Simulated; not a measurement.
**Si64Se defect cell: levels of theory**

The task, for Si64Se defect cell: compare levels of theory.

Computed with an electronic-structure code (DFT LDA, scalar-relativistic, plane waves, PAW, and further levels as typed in the inputs, unless a step's input says otherwise).

**1. The system as given**

It takes space group P1 (No. 1, triclinic). The conventional cell has a = 10.804 Å, b = 10.804 Å, c = 10.804 Å, α = 90.00°, β = 90.00°, γ = 90.00°. Se (site symmetry 1) has 4 Si at 2.32 to 2.38 Å in its first shell of neighbours. Si (site symmetry 1) is surrounded by 1 Se at 2.32 Å and 4 Si at 2.32 to 2.35 Å. Si (site symmetry 1) has 4 Si at 2.31 to 2.36 Å in its first shell of neighbours. Around Si (site symmetry 1) lie 4 Si at 2.29 to 2.37 Å. Around Si (site symmetry 1) lie 4 Si at 2.28 to 2.36 Å. Around Si (site symmetry 1) lie 4 Si at 2.31 to 2.37 Å. Si (site symmetry 1) has 4 Si at 2.29 to 2.36 Å in its first shell of neighbours. Si (site symmetry 1) has 4 Si at 2.32 to 2.37 Å in its first shell of neighbours. Only part of the 65 independent sites is listed.

As a file:

```cif
data_structure
_symmetry_space_group_name_H-M 'P 1'
_symmetry_Int_Tables_number 1
_cell_length_a 10.8040
_cell_length_b 10.8040
_cell_length_c 10.8040
_cell_angle_alpha 90.000
_cell_angle_beta 90.000
_cell_angle_gamma 90.000
_cell_volume 1261.11
loop_
_atom_site_label
_atom_site_type_symbol
_atom_site_fract_x
_atom_site_fract_y
_atom_site_fract_z
_atom_site_occupancy
Se1 Se 0.87813 0.87414 0.87506 1
Si1 Si 0.00075 0.99854 0.00000 1
Si2 Si 0.00000 0.24675 0.25188 1
Si3 Si 0.25111 0.99884 0.24968 1
Si4 Si 0.25094 0.24952 0.99955 1
Si5 Si 0.12231 0.12603 0.12523 1
Si6 Si 0.12551 0.37217 0.37806 1
Si7 Si 0.37529 0.12428 0.37876 1
Si8 Si 0.37492 0.37231 0.12425 1
Si9 Si 0.99576 0.00194 0.49923 1
Si10 Si 0.99863 0.25199 0.74694 1
Si11 Si 0.25099 0.99618 0.74877 1
Si12 Si 0.24777 0.25271 0.50327 1
Si13 Si 0.12439 0.12656 0.62467 1
Si14 Si 0.12605 0.37361 0.87184 1
Si15 Si 0.37166 0.12571 0.87916 1
Si16 Si 0.37550 0.37403 0.62854 1
Si17 Si 0.00044 0.50019 0.00047 1
Si18 Si 0.99975 0.74943 0.24734 1
Si19 Si 0.25093 0.49982 0.25221 1
Si20 Si 0.24932 0.74647 0.99982 1
Si21 Si 0.12815 0.62429 0.12335 1
Si22 Si 0.12279 0.87306 0.37444 1
Si23 Si 0.37282 0.62777 0.37448 1
Si24 Si 0.37520 0.87766 0.12778 1
Si25 Si 0.99961 0.50061 0.50136 1
Si26 Si 0.99964 0.74671 0.75121 1
Si27 Si 0.25166 0.50077 0.74829 1
Si28 Si 0.24964 0.74891 0.49945 1
Si29 Si 0.12740 0.62783 0.62624 1
Si30 Si 0.12602 0.87625 0.87498 1
Si31 Si 0.37486 0.62375 0.87490 1
Si32 Si 0.37918 0.87661 0.62437 1
Si33 Si 0.49913 0.99840 0.00069 1
Si34 Si 0.50072 0.24733 0.25090 1
Si35 Si 0.74895 0.00264 0.25029 1
Si36 Si 0.75318 0.24915 0.99947 1
Si37 Si 0.62555 0.12695 0.12605 1
Si38 Si 0.62272 0.37534 0.37504 1
Si39 Si 0.87421 0.12380 0.37824 1
Si40 Si 0.87428 0.37343 0.12618 1
Si41 Si 0.50024 0.99986 0.50145 1
Si42 Si 0.50090 0.25067 0.75178 1
Si43 Si 0.75053 0.99886 0.74933 1
Si44 Si 0.74904 0.25039 0.49800 1
Si45 Si 0.62161 0.12516 0.62253 1
Si46 Si 0.62139 0.37569 0.87368 1
Si47 Si 0.87592 0.12402 0.87292 1
Si48 Si 0.87270 0.37405 0.62449 1
Si49 Si 0.49848 0.49948 0.99716 1
Si50 Si 0.50003 0.74668 0.24964 1
Si51 Si 0.75129 0.50202 0.25317 1
Si52 Si 0.74712 0.75140 0.00223 1
Si53 Si 0.62682 0.62328 0.12576 1
Si54 Si 0.62844 0.87223 0.37588 1
Si55 Si 0.87706 0.62371 0.37608 1
Si56 Si 0.87302 0.87350 0.12349 1
Si57 Si 0.50036 0.49983 0.50177 1
Si58 Si 0.49826 0.74976 0.75178 1
Si59 Si 0.75104 0.49755 0.75123 1
Si60 Si 0.74911 0.75071 0.50056 1
Si61 Si 0.62726 0.62522 0.62157 1
Si62 Si 0.62246 0.87635 0.87452 1
Si63 Si 0.87711 0.62551 0.87361 1
Si64 Si 0.87700 0.87351 0.62120 1
```

**2. Relaxing cell and atoms: Si64Se defect cell, no spin**

input.yaml reads:

```yaml
crystal:
  lattice:
    - [10.804, 0.0, 0.0]
    - [0.0, 10.804, 0.0]
    - [0.0, 0.0, 10.804]
  atoms:
    - { symbol: Se, position: [0.8781294441, 0.8741374725, 0.8750607556] }
    - { symbol: Si, position: [0.0007543804, -0.0014604277, 3.8237e-06] }
    - { symbol: Si, position: [-1.6483e-06, 0.2467517136, 0.2518838541] }
    - { symbol: Si, position: [0.2511116226, -0.001157773, 0.2496824357] }
    - { symbol: Si, position: [0.2509353931, 0.2495161858, -0.0004493689] }
    - { symbol: Si, position: [0.1223098086, 0.1260266203, 0.1252293241] }
    - { symbol: Si, position: [0.1255080709, 0.3721741493, 0.3780557195] }
    - { symbol: Si, position: [0.3752857007, 0.1242833396, 0.37875615] }
    - { symbol: Si, position: [0.3749159829, 0.3723145526, 0.1242498559] }
    - { symbol: Si, position: [-0.0042360517, 0.0019426075, 0.4992290368] }
    - { symbol: Si, position: [-0.00137459, 0.2519853205, 0.7469435846] }
    - { symbol: Si, position: [0.2509911687, -0.003821575, 0.748774233] }
    - { symbol: Si, position: [0.2477707889, 0.2527063599, 0.5032694574] }
    - { symbol: Si, position: [0.1243902004, 0.126556337, 0.6246668153] }
    - { symbol: Si, position: [0.126051577, 0.3736063732, 0.8718375801] }
    - { symbol: Si, position: [0.3716621646, 0.1257092222, 0.8791606721] }
    - { symbol: Si, position: [0.3754987257, 0.3740288696, 0.6285394648] }
    - { symbol: Si, position: [0.0004392852, 0.5001877712, 0.0004675634] }
    - { symbol: Si, position: [-0.0002450522, 0.7494271078, 0.2473436441] }
    - { symbol: Si, position: [0.2509285896, 0.4998245549, 0.2522086004] }
    - { symbol: Si, position: [0.2493172557, 0.7464709924, -0.0001843958] }
    - { symbol: Si, position: [0.1281461261, 0.6242902201, 0.123352727] }
    - { symbol: Si, position: [0.1227904629, 0.8730562443, 0.3744442915] }
    - { symbol: Si, position: [0.372815657, 0.627772379, 0.3744767952] }
    - { symbol: Si, position: [0.3752011262, 0.8776624204, 0.1277828925] }
    - { symbol: Si, position: [-0.0003938041, 0.5006145395, 0.5013606564] }
    - { symbol: Si, position: [-0.0003570075, 0.7467086026, 0.7512119691] }
    - { symbol: Si, position: [0.2516555948, 0.5007691644, 0.7482903653] }
    - { symbol: Si, position: [0.2496371209, 0.7489063869, 0.4994451847] }
    - { symbol: Si, position: [0.1274007501, 0.6278315062, 0.6262392044] }
    - { symbol: Si, position: [0.1260158184, 0.8762525527, 0.8749773377] }
    - { symbol: Si, position: [0.3748599344, 0.6237529708, 0.8748965801] }
    - { symbol: Si, position: [0.3791835376, 0.8766087363, 0.6243666845] }
    - { symbol: Si, position: [0.4991263853, -0.0016003147, 0.0006930218] }
    - { symbol: Si, position: [0.5007248162, 0.2473285419, 0.2509002873] }
    - { symbol: Si, position: [0.7489458122, 0.002641098, 0.2502903443] }
    - { symbol: Si, position: [0.7531798039, 0.2491519311, -0.000533106] }
    - { symbol: Si, position: [0.6255549951, 0.1269547358, 0.1260475426] }
    - { symbol: Si, position: [0.6227165421, 0.3753385796, 0.3750411787] }
    - { symbol: Si, position: [0.8742057227, 0.1238002494, 0.378235056] }
    - { symbol: Si, position: [0.8742773297, 0.3734340566, 0.1261794018] }
    - { symbol: Si, position: [0.5002418048, -0.0001403441, 0.5014463195] }
    - { symbol: Si, position: [0.5009045269, 0.2506704739, 0.7517848954] }
    - { symbol: Si, position: [0.7505250582, -0.0011420251, 0.7493293554] }
    - { symbol: Si, position: [0.7490355936, 0.2503882304, 0.4980044708] }
    - { symbol: Si, position: [0.6216078749, 0.1251631894, 0.6225258783] }
    - { symbol: Si, position: [0.6213865641, 0.3756910973, 0.8736837223] }
    - { symbol: Si, position: [0.8759184106, 0.1240173015, 0.8729230611] }
    - { symbol: Si, position: [0.8726980424, 0.3740467841, 0.624493923] }
    - { symbol: Si, position: [0.4984756385, 0.4994796225, -0.0028435807] }
    - { symbol: Si, position: [0.5000268214, 0.746679658, 0.2496411397] }
    - { symbol: Si, position: [0.7512908073, 0.5020213602, 0.2531736028] }
    - { symbol: Si, position: [0.7471190529, 0.7514045265, 0.0022330289] }
    - { symbol: Si, position: [0.626815174, 0.6232796671, 0.1257623044] }
    - { symbol: Si, position: [0.6284432723, 0.8722282976, 0.3758817803] }
    - { symbol: Si, position: [0.8770590346, 0.6237104942, 0.3760791749] }
    - { symbol: Si, position: [0.8730175999, 0.8734964669, 0.1234874486] }
    - { symbol: Si, position: [0.5003559935, 0.4998315786, 0.5017662259] }
    - { symbol: Si, position: [0.4982593871, 0.7497569869, 0.7517791123] }
    - { symbol: Si, position: [0.7510380918, 0.4975478687, 0.7512314026] }
    - { symbol: Si, position: [0.749114369, 0.7507134145, 0.5005566094] }
    - { symbol: Si, position: [0.6272571619, 0.6252157718, 0.6215682972] }
    - { symbol: Si, position: [0.6224641619, 0.8763534883, 0.8745218135] }
    - { symbol: Si, position: [0.8771065884, 0.6255061807, 0.8736133548] }
    - { symbol: Si, position: [0.8770037148, 0.8735053727, 0.6212002305] }
scf:
  occupations: { method: gaussian, width: 0.05 }
output:
  forces: true
  stress: false
  eigenvalues: true
hamiltonian:
  xc: lda
kpoints:
  mp_grid: { grid: [2, 2, 2], shift: [0.5, 0.5, 0.5] }
relax:
  f_tol: 0.015
  max_steps: 60
  cell: { stress_tol: 0.05, fix: [shape] }
```

Launch:

```bash
$ dft run input.yaml --threads 8 --pin off --max-ram 24576MiB --backend cpu --events-out ev --progress --plain --runs-dir out
```

The log of the run:

```text
Warning: RAYON_NUM_THREADS=8 ignored (pool sized by the plan → 8); use --threads N
Engine: dft, x86_64-unknown-linux-gnu
Pseudopotentials: kind: paw
Pseudopotential: Se, paw, valence charge 16, recommended cutoff 420 eV (normal), Se.paw
Pseudopotential: Si, paw, valence charge 4, recommended cutoff 420 eV (normal), Si.paw
Functional definition: SPW92
  exchange = slater_x
  correlation = pw_c
Crystal: 65 atoms, lattice volume = 1261.112 Å³
Basis set: ecut = 420 eV, 24573 PW (Γ)
Bands: 201, of which v1, the nominal top of the filled ones, is band 136 counted from 1 (135 counted from 0)
Symmetry: 1 space group operations
Space group: P1 (ITA 1), of the structure as read, at distance tolerance 1.1e-4 Å
k-points: 4 of 8 (time reversal used)
Non-local potential: Se, projectors of the file, l = 0: 2, l = 1: 2, l = 2: 3, l = 3: 1
Non-local potential: Si, projectors of the file, l = 0: 2, l = 1: 2, l = 2: 2
PAW form: soft (Blöchl's): semilocal exchange-correlation on the pseudo side does not see the compensation charge
PAW frozen core: Se, regenerated for the run's functional, and the local potential with it (the file was generated under x = pbe(κ = 0.804, μ = 0.2195149727645171), c = pbe(β = 0.06672455060314922))
PAW frozen core: Si, regenerated for the run's functional, and the local potential with it (the file was generated under x = pbe(κ = 0.804, μ = 0.2195149727645171), c = pbe(β = 0.06672455060314922))
PAW one-centre angular grid: Se, 590 points (default); XC on 64 Gauss nodes
PAW one-centre angular grid: Si, 110 points (default); XC on 64 Gauss nodes
Initial density: superposition of atomic densities (neutral atoms: chi_scale 0, normalization atom), corrected by the library's trained network
Initial wavefunctions: pseudopotential atomic-orbital guess
Functional: x = slater, c = lda
SCF iter   1: F=—  HF=-44331.086936 eV  |F-HF|=—  |Δ(HF+E_count)|=         —  Δρ=4.58e-3  dr2=2.52e-1  ethr=1.77e-3  ⟨swp⟩=6.0  Hψ=3802  notcnv=0  defer=155
preconditioner: auto → Kerker (q_TF=auto, 2.113 Å⁻¹)  [metal: Δε(μ)=0.014 eV  Ē_g=7.922 eV  σ=0.050 eV  W_gap=0.16  n_scr=202 (ndim 8)  ℏωp=16.9 eV  f_vac=0.000  D(μ)=36.99/eV (n_scr^D=250)]
SCF iter   2: F=—  HF=-44331.056535 eV  |F-HF|=—  |Δ(HF+E_count)|=   3.04e-2  Δρ=2.65e-3  dr2=9.69e-2  ethr=9.26e-5  ⟨swp⟩=1.0  Hψ=928  notcnv=0  defer=158
SCF iter   3: F=—  HF=-44331.038379 eV  |F-HF|=—  |Δ(HF+E_count)|=   1.82e-2  Δρ=2.77e-4  dr2=6.44e-3  ethr=3.56e-5  ⟨swp⟩=2.5  Hψ=928  notcnv=0  defer=158
SCF iter   4: F=—  HF=-44331.037727 eV  |F-HF|=—  |Δ(HF+E_count)|=   6.52e-4  Δρ=1.37e-4  dr2=1.34e-3  ethr=2.37e-6  ⟨swp⟩=2.0  Hψ=1120  notcnv=0  defer=158
SCF iter   5: F=—  HF=-44331.037542 eV  |F-HF|=—  |Δ(HF+E_count)|=   1.86e-4  Δρ=6.39e-5  dr2=2.76e-4  ethr=4.91e-7  ⟨swp⟩=2.0  Hψ=1120  notcnv=0  defer=158
SCF iter   6: F=—  HF=-44331.037479 eV  |F-HF|=—  |Δ(HF+E_count)|=   6.30e-5  Δρ=2.37e-5  dr2=2.82e-5  ethr=1.01e-7  ⟨swp⟩=2.0  Hψ=1120  notcnv=0  defer=158
SCF iter   7: F=—  HF=-44331.036522 eV  |F-HF|=—  |Δ(HF+E_count)|=   9.57e-4  Δρ=5.95e-6  dr2=2.00e-6  ethr=1.04e-8  ⟨swp⟩=2.2  Hψ=938  notcnv=0  defer=158
SCF iter   8: F=—  HF=-44331.036522 eV  |F-HF|=—  |Δ(HF+E_count)|=   1.76e-7  Δρ=2.14e-6  dr2=2.38e-7  ethr=7.36e-10  ⟨swp⟩=2.0  Hψ=914  notcnv=0  defer=158
SCF iter   9: F=-44331.036522 eV  HF=-44331.036522 eV  |F-HF|=6.69e-9  |Δ(HF+E_count)|=   3.19e-8  Δρ=5.37e-7  dr2=1.05e-8  ethr=3.68e-11  ⟨swp⟩=16.8  Hψ=4923  notcnv=0
SCF 1 converged in 9 iterations: F = -44331.036522 eV  dr2 = 1.05e-8
relax step   1: F+E_penalty+E_count = -44331.03652169 eV  Δ(F+E_penalty+E_count) = +0.000e0 eV  max|allowed force component| = 1.273e0 eV/Å  Δτ_max = 0.0000 Å  P = +1.911 GPa  Ω = 1261.112 Å³  fix = [alpha, beta, gamma, b/a, c/a]  reactions: b/a -0.017, c/a -0.010 GPa; alpha -0.010, beta +0.152, gamma -0.060 GPa/rad  (9 SCF iters, dr2 threshold 1.00e-7 eV, accepted)
[... 14 lines left out ...]
[... 124 lines left out ...]
    - { symbol: Si, position: [0.12022559772377062, 0.12690563376414482, 0.6225596102821112] }
    - { symbol: Si, position: [0.12394179966017739, 0.3762548889808259, 0.8740021326342021] }
    - { symbol: Si, position: [0.37461371325951953, 0.12542512030292402, 0.8752731009597811] }
    - { symbol: Si, position: [0.37546659894119605, 0.37133093762616265, 0.6224834315286217] }
    - { symbol: Si, position: [-0.0022564345648057485, 0.5013123085376613, -0.0025498465711645394] }
    - { symbol: Si, position: [-0.0039371410457043066, 0.7546789759837015, 0.24856575462088937] }
    - { symbol: Si, position: [0.24388910909438336, 0.5037084023890216, 0.2460905888287765] }
    - { symbol: Si, position: [0.2612216260945425, 0.7422884189784785, -0.003996272640988557] }
    - { symbol: Si, position: [0.12064549737123638, 0.631210557467597, 0.11922584116513567] }
    - { symbol: Si, position: [0.12326068687670207, 0.8741963120970092, 0.3751700447389151] }
    - { symbol: Si, position: [0.37285450745939863, 0.6237799969238282, 0.37205203964636147] }
    - { symbol: Si, position: [0.3754567415257252, 0.8747648406853754, 0.12291656268736324] }
    - { symbol: Si, position: [-0.004605455862289395, 0.49270077635982773, 0.49171267170818994] }
    - { symbol: Si, position: [0.005625210080615548, 0.7310580365980183, 0.7287534524065721] }
    - { symbol: Si, position: [0.25172164851127915, 0.4960777174010492, 0.7472944918287735] }
    - { symbol: Si, position: [0.24944983498545084, 0.7481542381609613, 0.4975927618922745] }
    - { symbol: Si, position: [0.12838994686545216, 0.608665336390658, 0.6096138743569237] }
    - { symbol: Si, position: [0.1647855608944646, 0.8388166026082156, 0.8322055069139308] }
    - { symbol: Si, position: [0.38089364442397877, 0.6178318674839082, 0.8721827571007751] }
    - { symbol: Si, position: [0.3739440409607651, 0.8734984674979648, 0.6242332886961405] }
    - { symbol: Si, position: [0.4996810728229866, 0.0005161181808787533, -0.0006003141935520812] }
    - { symbol: Si, position: [0.4947168418496518, 0.2520480755279854, 0.25095340241884495] }
    - { symbol: Si, position: [0.7320803684441332, 0.005021231877582066, 0.2637727963579896] }
    - { symbol: Si, position: [0.7412967383369429, 0.2574843026603995, 0.0012870375153445745] }
    - { symbol: Si, position: [0.6194641976350905, 0.128325228149295, 0.12611087569531793] }
    - { symbol: Si, position: [0.6233844252385932, 0.37473444765354763, 0.37484938309377663] }
    - { symbol: Si, position: [0.8715573344654967, 0.12607010894056497, 0.37582923810540175] }
    - { symbol: Si, position: [0.873158656470546, 0.37719409391918945, 0.12392195871942593] }
    - { symbol: Si, position: [0.49702325279983695, -0.0009062660764713561, 0.503532183957482] }
    - { symbol: Si, position: [0.5001805701650934, 0.24735262594559862, 0.7485554411248005] }
    - { symbol: Si, position: [0.7545654309503231, -0.0027677576967057383, 0.7541778151561016] }
    - { symbol: Si, position: [0.7471734816756713, 0.24945642545388366, 0.501384330330558] }
    - { symbol: Si, position: [0.6270743999223836, 0.12047839207142005, 0.6273207998450501] }
    - { symbol: Si, position: [0.6201580887786307, 0.3761215355889272, 0.8732234803113245] }
    - { symbol: Si, position: [0.8656475598580231, 0.13779860567855154, 0.8773641539395599] }
    - { symbol: Si, position: [0.8721396153020958, 0.37470994577489997, 0.6244296002434223] }
    - { symbol: Si, position: [0.49955660957172604, 0.496693518843067, 0.00020614038975599178] }
    - { symbol: Si, position: [0.49810528372802165, 0.7487325860978182, 0.2489784441012432] }
    - { symbol: Si, position: [0.747914082756936, 0.5007164765709894, 0.249852930046716] }
    - { symbol: Si, position: [0.7487635070862294, 0.7507685556357931, 0.0019035386559521173] }
    - { symbol: Si, position: [0.6228353464854423, 0.6240087684045305, 0.12363495699756928] }
    - { symbol: Si, position: [0.61612606118689, 0.8720037123292462, 0.3816990111154242] }
    - { symbol: Si, position: [0.8736035954505867, 0.6261796381399324, 0.37301430809700464] }
    - { symbol: Si, position: [0.8544649084434874, 0.8822359729763475, 0.14468169218736357] }
    - { symbol: Si, position: [0.49813673498973, 0.49999927575651454, 0.49858273780576423] }
    - { symbol: Si, position: [0.5005867940216968, 0.7496987059723879, 0.7495482684663283] }
    - { symbol: Si, position: [0.7474170852769862, 0.4994084731584579, 0.7497757161473232] }
    - { symbol: Si, position: [0.7495913402450682, 0.7502050625525098, 0.5004361644863364] }
    - { symbol: Si, position: [0.6241085617558437, 0.6245111437771975, 0.6235824019959278] }
    - { symbol: Si, position: [0.6247007866080031, 0.8743149744620348, 0.875950412806296] }
    - { symbol: Si, position: [0.8741472401510489, 0.6253474684808056, 0.8714897708403316] }
    - { symbol: Si, position: [0.8780957136419257, 0.8726951616335512, 0.6248673271916525] }
```

Wall time 5.9 min (8 threads of Intel Xeon Platinum 8488C (Sapphire Rapids), shared host); peak memory 4.5 GiB.

Step by step:

```
step  energy from step 1 (eV/cell)  largest force component (eV/Å)  pressure (GPa)  volume (Å³)
   1                        0.0000                          1.2726            1.91      1261.11
   2                       -1.0561                          0.4625            0.47      1275.12
   3                       -1.2771                          0.4332           -0.16      1281.02
   4                       -1.3721                          0.4512           -0.21      1281.23
   5                       -1.5183                          0.6258           -0.09      1279.49
   6                       -1.6724                          0.5914           -0.03      1278.94
   7                       -1.9520                          0.8877            0.01      1278.84
   8                       -2.4692                          1.1201            0.03      1279.49
   9                       -3.0432                          1.0420            0.10      1279.79
  10                       -3.3612                          0.3794           -0.03      1281.01
  11                       -3.3694                          0.3671            0.27      1277.70
  12                       -3.3993                          0.0652           -0.03      1281.43
  13                       -3.4019                          0.0189            0.00      1281.03
  14                       -3.4022                          0.0049            0.00      1281.10
  15                       -3.4083                          0.0050            0.01      1281.10
```

Step 1 is the start. Step 15 repeats the geometry before it on a plane-wave basis chosen anew for that cell, so its energy need not be comparable with the rows above.

|  | before | after | change |
| --- | --- | --- | --- |
| a (Å) | 10.804 | 10.861 | +0.5 % |
| b (Å) | 10.804 | 10.861 | +0.5 % |
| c (Å) | 10.804 | 10.861 | +0.5 % |
| volume (Å³/atom) | 19.40 | 19.71 | +1.6 % |
| shortest distance (Å) | 2.273 | 2.244 | -1.3 % |
| space group (0.01 Å) | P1 | C2 | changed |

[end of part 1 of 3]
